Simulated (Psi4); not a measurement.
# BP86/def2-TZVPD (core potential, sweep point 5) run of InH2I (SMILES [H][In]([H])[I]), part 2 of 2

Psi4 1.11. The steps go on from the part before.

## (3) The doublet cation at the same level

Contents of job.py:

```python
import psi4

psi4.set_memory('1600 MB')
psi4.set_num_threads(1)
psi4.set_output_file('psi4.out', False)

m = psi4.geometry("""
1 2
In     0.125040     0.207330    -0.001420
H      1.833750     0.177730     0.010550
H     -0.710450     1.699270    -0.020740
I     -1.248340    -2.084330     0.011610
units angstrom
symmetry c1
""")

psi4.set_options({
    'basis': 'def2-TZVPD',
    'reference': 'uks',
    'puream': True,
    'scf_type': 'pk',
    'dft_radial_points': 75,
    'dft_spherical_points': 302,
    'maxiter': 150,
})

E = psi4.energy("bp86", molecule=m)
print(f'total energy {E:.8f} hartree = {E * 27.211386:.5f} eV')
```

Run with:

```
python job.py
```

psi4.out:

```text
Psi4 1.11 release

   => Loading Basis Set <=

    Name: DEF2-TZVPD
    Role: ORBITAL
    Keyword: BASIS

    !!!  WARNING: ECP capability is in beta. Please check occupations closely.  !!!

         ---------------------------------------------------------
                                   SCF
                              UKS Reference
                        1 Threads,   1525 MiB Core
         ---------------------------------------------------------

  ==> Geometry <==

    Molecular point group: c1
    Full point group: C1

    Geometry (in Angstrom), charge = 1, multiplicity = 2:

       Center              X                  Y                   Z               Mass
    ------------   -----------------  -----------------  -----------------  -----------------
         IN           0.711201563902     1.186708930778    -0.006751418031   114.903878776000
         H            2.419911563902     1.157108930778     0.005218581969     1.007825032230
         H           -0.124288436098     2.678648930778    -0.026071418031     1.007825032230
         I           -0.662178436098    -1.104951069222     0.006278581969   126.904471900000

  Running in c1 symmetry.

  Rotational constants: A =      3.80628  B =      0.03826  C =      0.03788 [cm^-1]
  Rotational constants: A = 114109.47134  B =   1147.02219  C =   1135.60713 [MHz]
  Nuclear repulsion =  124.086351356355280

  Charge       = 1
  Multiplicity = 2
  Electrons    = 47
  Nalpha       = 24
  Nbeta        = 23

  ==> Algorithm <==

  SCF Algorithm Type is PK.
  DIIS enabled.
  MOM disabled.
  Fractional occupation disabled.
  Guess Type is SAD.
  Energy threshold   = 1.00e-06
  Density threshold  = 1.00e-06
  Integral threshold = 1.00e-12

  ==> Primary Basis <==

  Basis Set: DEF2-TZVPD
    Blend: DEF2-TZVPD
    Number of shells: 47
    Number of basis functions: 133
    Number of Cartesian functions: 153
    Spherical Harmonics?: true
    Max angular momentum: 3

  Core potential: DEF2-TZVPD
    Number of shells: 8
    Number of ECP primitives: 47
    Number of ECP core electrons: 56
    Max angular momentum: 3

  ==> DFT Potential <==

   => LibXC <=

    Version 7.1.2

   => Composite Functional: BP86 <=

    BP86 GGA Exchange-Correlation Functional

    Deriv               =              1
    GGA                 =           TRUE
    Meta                =          FALSE

    Exchange Hybrid     =          FALSE
    MP2 Hybrid          =          FALSE

   => Exchange Functionals <=

    1.0000     XC_GGA_X_B88

   => Correlation Functionals <=

    1.0000     XC_GGA_C_P86

   => LibXC Density Thresholds  <==

    XC_GGA_C_P86:  1.00E-15
    XC_GGA_X_B88:  1.00E-15

   => Molecular Quadrature <=

    Radial Scheme          =       TREUTLER
    Pruning Scheme         =           NONE
    Nuclear Scheme         =       TREUTLER

    Blocking Scheme        =         OCTREE
    BS radius alpha        =              1
    Pruning alpha          =              1
    Radial Points          =             75
    Spherical Points       =            302
    Total Points           =          88204
    Total Blocks           =            743
    Max Points             =            256
    Max Functions          =            133
    Weights Tolerance      =       1.00E-15

  ==> Integral Setup <==

  Using in-core PK algorithm.
   Calculation information:
      Number of atoms:                   4
      Number of AO shells:              47
      Number of primitives:             79
      Number of atomic orbitals:       153
      Number of basis functions:       133

      Integral cutoff                 1.00e-12
      Number of threads:                 1

  Performing in-core PK
  Using 79414832 doubles for integral storage.
  We computed 579345 shell quartets total.
  Whereas there are 636756 unique shell quartets.

  ==> DiskJK: Disk-Based J/K Matrices <==

    J tasked:                  Yes
    K tasked:                   No
    wK tasked:                  No
    Memory [MiB]:             1029
    Schwarz Cutoff:          1E-12

  Cached 33.4% of DFT collocation blocks in 0.089 [GiB].

  Minimum eigenvalue in the overlap matrix is 5.5854969373E-04.
  Reciprocal condition number of the overlap matrix is 9.3766073238E-05.
    Using symmetric orthogonalization.

  ==> Pre-Iterations <==

  SCF Guess: Superposition of Atomic Densities via on-the-fly atomic UHF (no occupation information).

   -------------------------
    Irrep   Nso     Nmo
   -------------------------
     A        133     133
   -------------------------
    Total     133     133
   -------------------------

  ==> Iterations <==

                        Total Energy        Delta E     RMS |[F,P]|

   @UKS iter SAD:  -486.50357474809192   -4.86504e+02   0.00000e+00
   @UKS iter   1:  -488.13747262689344   -1.63390e+00   9.59432e-03 DIIS/ADIIS
   @UKS iter   2:  -483.77851454569299    4.35896e+00   1.69855e-02 DIIS/ADIIS
   @UKS iter   3:  -488.61464870244811   -4.83613e+00   5.34849e-03 DIIS/ADIIS
   @UKS iter   4:  -488.77799781843839   -1.63349e-01   3.95990e-03 DIIS/ADIIS
   @UKS iter   5:  -488.96774387392747   -1.89746e-01   1.17928e-03 DIIS/ADIIS
   @UKS iter   6:  -488.98167909786696   -1.39352e-02   5.11921e-04 DIIS/ADIIS
   @UKS iter   7:  -488.98441240268369   -2.73330e-03   6.70877e-05 DIIS
   @UKS iter   8:  -488.98444174254422   -2.93399e-05   2.94118e-05 DIIS
   @UKS iter   9:  -488.98444453286271   -2.79032e-06   1.26550e-05 DIIS
   @UKS iter  10:  -488.98444675565236   -2.22279e-06   6.77847e-06 DIIS
   @UKS iter  11:  -488.98444759621094   -8.40559e-07   2.77543e-06 DIIS
   @UKS iter  12:  -488.98444775417079   -1.57960e-07   3.80928e-07 DIIS
  Energy and wave function converged.

  ==> Post-Iterations <==

   Electrons on quadrature grid:
      Nalpha   =   23.9999995249 ; deviation = -4.751e-07
      Nbeta    =   22.9999992026 ; deviation = -7.974e-07
      Ntotal   =   46.9999987275 ; deviation = -1.273e-06

   @Spin Contamination Metric:   3.300912098E-03
   @S^2 Expected:                7.500000000E-01
   @S^2 Observed:                7.533009121E-01
   @S   Expected:                5.000000000E-01
   @S   Observed:                5.000000000E-01

    Orbital Energies [Eh]
    ---------------------

    Alpha Occupied:

       1A     -6.861592     2A     -4.927452     3A     -4.921114
       4A     -4.914623     5A     -4.726086     6A     -3.170265
       7A     -3.163784     8A     -3.161071     9A     -2.065293
      10A     -2.064336    11A     -2.058935    12A     -2.053623
      13A     -2.052948    14A     -0.937578    15A     -0.931548
      16A     -0.931484    17A     -0.929466    18A     -0.926912
      19A     -0.872198    20A     -0.617633    21A     -0.509602
      22A     -0.506219    23A     -0.478987    24A     -0.473727

    Alpha Virtual:

      25A     -0.291822    26A     -0.285300    27A     -0.177019
      28A     -0.165270    29A     -0.147581    30A     -0.121120
      31A     -0.106697    32A     -0.101405    33A     -0.100444
      34A     -0.097141    35A     -0.092958    36A     -0.086712
      37A     -0.071789    38A     -0.064231    39A     -0.048339
      40A     -0.041593    41A     -0.021629    42A     -0.014097
      43A     -0.004733    44A     -0.002166    45A      0.001438
      46A      0.024401    47A      0.028635    48A      0.052462
      49A      0.052891    50A      0.055235    51A      0.069813
      52A      0.084157    53A      0.087232    54A      0.093244
      55A      0.109828    56A      0.123205    57A      0.138377
      58A      0.140589    59A      0.147076    60A      0.157607
      61A      0.177630    62A      0.198577    63A      0.205387
      64A      0.248574    65A      0.252034    66A      0.269041
      67A      0.284217    68A      0.326562    69A      0.365884
      70A      0.399123    71A      0.436609    72A      0.443408
      73A      0.455909    74A      0.471827    75A      0.474840
      76A      0.504891    77A      0.557454    78A      0.557583
      79A      0.562644    80A      0.598644    81A      0.600977
      82A      0.663174    83A      0.670983    84A      0.719097
      85A      0.755581    86A      0.760522    87A      0.769257
      88A      0.797701    89A      0.849705    90A      0.882711
      91A      0.936832    92A      0.974359    93A      0.977980
      94A      1.198905    95A      1.200554    96A      1.258249
      97A      1.263826    98A      1.273468    99A      1.304884
     100A      1.415298   101A      1.437621   102A      1.472008
     103A      1.568325   104A      1.818245   105A      1.909712
     106A      1.923446   107A      1.930504   108A      1.945572
     109A      1.967917   110A      1.990926   111A      2.072139
     112A      2.087585   113A      2.532813   114A      2.541834
     115A      2.684650   116A      2.685571   117A      2.691990
     118A      2.699991   119A      2.750270   120A      2.783160
     121A      2.806020   122A      3.055028   123A      4.007332
     124A     34.170365   125A     34.171198   126A     34.329131
     127A     37.560477   128A     38.514428   129A     38.746044
     130A     38.753853   131A     42.420337   132A    118.390970
     133A    125.399804

    Beta Occupied:

       1A     -6.859644     2A     -4.923168     3A     -4.920307
       4A     -4.913799     5A     -4.725350     6A     -3.170126
       7A     -3.163017     8A     -3.159993     9A     -2.060262
      10A     -2.060051    11A     -2.054670    12A     -2.053055
      13A     -2.051766    14A     -0.936623    15A     -0.930203
      16A     -0.929784    17A     -0.929541    18A     -0.926550
      19A     -0.857537    20A     -0.610149    21A     -0.497314
      22A     -0.485795    23A     -0.466583

    Beta Virtual:

      24A     -0.449381    25A     -0.291727    26A     -0.276534
      27A     -0.172063    28A     -0.157134    29A     -0.144404
      30A     -0.115191    31A     -0.099460    32A     -0.097960
      33A     -0.096445    34A     -0.093021    35A     -0.090228
      36A     -0.085889    37A     -0.067126    38A     -0.055963
      39A     -0.047852    40A     -0.040796    41A     -0.018245
      42A     -0.010669    43A     -0.004460    44A     -0.000740
      45A      0.009182    46A      0.027265    47A      0.030401
      48A      0.055004    49A      0.058711    50A      0.061050
      51A      0.074032    52A      0.089409    53A      0.091679
      54A      0.093313    55A      0.111384    56A      0.126084
      57A      0.144370    58A      0.146242    59A      0.159921
      60A      0.169520    61A      0.184538    62A      0.199586
      63A      0.210231    64A      0.256456    65A      0.256727
      66A      0.275256    67A      0.289044    68A      0.325777
      69A      0.370545    70A      0.403962    71A      0.444875
      72A      0.445544    73A      0.461599    74A      0.479995
      75A      0.481243    76A      0.508263    77A      0.580899
      78A      0.581651    79A      0.581907    80A      0.600193
      81A      0.614062    82A      0.666166    83A      0.674516
      84A      0.732438    85A      0.755640    86A      0.760192
      87A      0.770008    88A      0.797640    89A      0.857364
      90A      0.889918    91A      0.940007    92A      0.978878
      93A      0.998005    94A      1.216764    95A      1.220781
      96A      1.267008    97A      1.276328    98A      1.281354
      99A      1.311358   100A      1.434501   101A      1.460547
     102A      1.494518   103A      1.587374   104A      1.824465
     105A      1.915411   106A      1.924062   107A      1.931067
     108A      1.945137   109A      1.984912   110A      2.003366
     111A      2.073403   112A      2.092351   113A      2.555832
     114A      2.559999   115A      2.691632   116A      2.692543
     117A      2.699143   118A      2.704537   119A      2.755323
     120A      2.783882   121A      2.813219   122A      3.059985
     123A      4.015112   124A     34.172004   125A     34.177592
     126A     34.329947   127A     37.561333   128A     38.514329
     129A     38.746997   130A     38.755294   131A     42.423456
     132A    118.391512   133A    125.400095

    Final Occupation by Irrep:
              A
    DOCC [    23 ]
    SOCC [     1 ]
    NA   [    24 ]
    NB   [    23 ]

  @UKS Final Energy:  -488.98444775417079

   => Energetics <=

    Nuclear Repulsion Energy =            124.0863513563552800
    One-Electron Energy =               -1090.4995811029091328
    Two-Electron Energy =                 517.0587024965309411
    DFT Exchange-Correlation Energy =     -39.6299205041478615
    Empirical Dispersion Energy =           0.0000000000000000
    VV10 Nonlocal Energy =                  0.0000000000000000
    Total Energy =                       -488.9844477541707874

  UHF NO Occupations:
  HONO-2 :   22  A 1.9994426
  HONO-1 :   23  A 1.9994345
  HONO-0 :   24  A 1.0000000
  LUNO+0 :   25  A 0.0005655
  LUNO+1 :   26  A 0.0005574
  LUNO+2 :   27  A 0.0002287
  LUNO+3 :   28  A 0.0001689

Computation Completed

Properties will be evaluated at   0.000000,   0.000000,   0.000000 [a0]

Properties computed using the SCF density matrix

 Multipole Moments:

 ------------------------------------------------------------------------------------
     Multipole            Electronic (a.u.)      Nuclear  (a.u.)        Total (a.u.)
 ------------------------------------------------------------------------------------

 L = 1.  Multiply by 2.5417464519 to convert [e a0] to [Debye]
 Dipole X            :         -0.8978220            1.2782014            0.3803795
 Dipole Y            :         -1.5063169            2.1408115            0.6344947
 Dipole Z            :          0.0069489           -0.0107111           -0.0037622
 Magnitude           :                                                    0.7397879

 ------------------------------------------------------------------------------------

	total time  =         19 seconds =       0.32 minutes
```

On the terminal:

```text
total energy -488.98444775 hartree = -13305.94456 eV
```

Wall time 20 s (1 thread of Intel Xeon Platinum 8259CL at 2.50GHz (Skylake/Cascade Lake), shared host); peak memory 0.9 GiB.

## (4) Outcome

What follows sums up all 2 parts.

At BP86/def2-TZVPD (core potential, sweep point 5):

| quantity | value |
| --- | --- |
| singlet InH2I: total energy | -489.32801 Eh |
| singlet InH2I: dipole moment | 1.56 D |
| singlet InH2I: HOMO energy | -6.42 eV |
| singlet InH2I: LUMO energy | -2.88 eV |
| singlet InH2I: HOMO–LUMO gap | 3.53 eV |
| doublet cation: total energy | -488.98445 Eh |
| doublet cation: HOMO energy (highest over α and β) | -12.70 eV |
| doublet cation: LUMO energy (lowest over α and β) | -12.23 eV |
| doublet cation: ⟨S²⟩ | 0.753 |
| vertical ionisation energy (to the doublet cation) | 9.349 eV |

The vertical ionisation energy comes to 9.35 eV (216 kcal/mol). The negative HOMO energy of the first species, 6.42 eV, lies 2.93 eV below that difference.
